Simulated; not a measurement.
# YGe2Ru2: a short molecular-dynamics run

Aim: set YGe2Ru2 (a randomly packed cell, 5 atoms, not relaxed) in motion for 30 steps of 3 fs under a Langevin thermostat and barostat at 1200 K and 0 GPa, and see how temperature, energy and positions respond.

Method: DFT PBE, plane waves, PAW, scalar-relativistic, no spin polarisation.

The cell holds 5 atoms (Ge2Ru2Y): a = 4.890 Å, b = 5.112 Å, c = 4.192 Å, α = 78.99°, β = 74.84°, γ = 101.09°.

Structure file:

```
CELL_PARAMETERS angstrom
4.69258 -1.23326 0.60516
0.24333 5.07920 0.52213
0.70328 0.34883 4.11790
ATOMIC_POSITIONS crystal
Y 0.13301 0.05236 0.57851
Ru 0.86719 0.45453 0.83408
Ru 0.15946 0.68610 0.18368
Ge 0.35374 0.36831 0.91605
Ge 0.73065 0.97246 0.22343
```

The structure above is the start of the run; the results belong to its end.

| quantity | value |
| --- | --- |
| length | 30 steps of 3 fs |
| temperature, first and last step | 960 and 2148 K |
| temperature, second half | mean 2176 K, from 1916 to 2521 K |
| potential energy, second half | -73 meV/atom from the start |
| largest change of the conserved energy | 0.27 meV/atom |
| volume, first and last step | 19.19 and 21.26 Å³/atom |
| mean square displacement, second half | Ge 0.209, Ru 0.063, Y 0.043 Å² |

In words: Against a set 1200 K the second half averages 2176 K with a spread of 175 K (in equilibrium 5 atoms would scatter by about 438 K, over a far longer run). The conserved energy strays from its start by at most 0.27 meV/atom, 0.1 % of the mean kinetic energy, so a step of 3 fs is short enough over this time. Over the second half Ge atoms stand 0.5 Å (root mean square) from where they began, and the farthest move is 0.9 Å. The volume changes by +10.8 % from first to last step, and is still moving at the end, so it is no equilibrium value. Averages from a run of 90 fs with 5 atoms are rough. The k-mesh is coarse for this cell.

Which input would start the first run of this session?

One input that does so (others would too):

Input file input.yaml:

```yaml
crystal:
  lattice:
    - [4.692582, -1.233264, 0.605163]
    - [0.243327, 5.079202, 0.522129]
    - [0.703279, 0.348832, 4.1179]
  atoms:
    - { symbol: "Y", position: [0.133014, 0.05236, 0.578514] }
    - { symbol: Ru, position: [0.867192, 0.454531, 0.834076] }
    - { symbol: Ru, position: [0.159458, 0.686097, 0.183679] }
    - { symbol: Ge, position: [0.353738, 0.368313, 0.916049] }
    - { symbol: Ge, position: [0.730646, 0.972461, 0.223427] }
kpoints:
  mp_grid: { grid: [3, 3, 4] }
magnetization:
  spin_polarized: false
scf:
  occupations: { method: cold, width: 0.15 }
hamiltonian:
  pseudopotentials: { kind: paw }
  xc: pbe
basis:
  ecutwfc: 420
md:
  timestep: 3.0
  n_steps: 30
  ensemble: npt_langevin
  temperature: 1200.0
  initial_velocities: maxwell_boltzmann
  seed: 437679
  pressure: 0.0
```

Command:

```
dft run input.yaml --threads 2 --pin off --max-ram 2560MiB --backend cpu --events-out ev --progress --plain --runs-dir out
```

The run behind this (5 atoms in its input) needed 4 min of wall time on 2 threads (processor not recorded). The program was a development build.
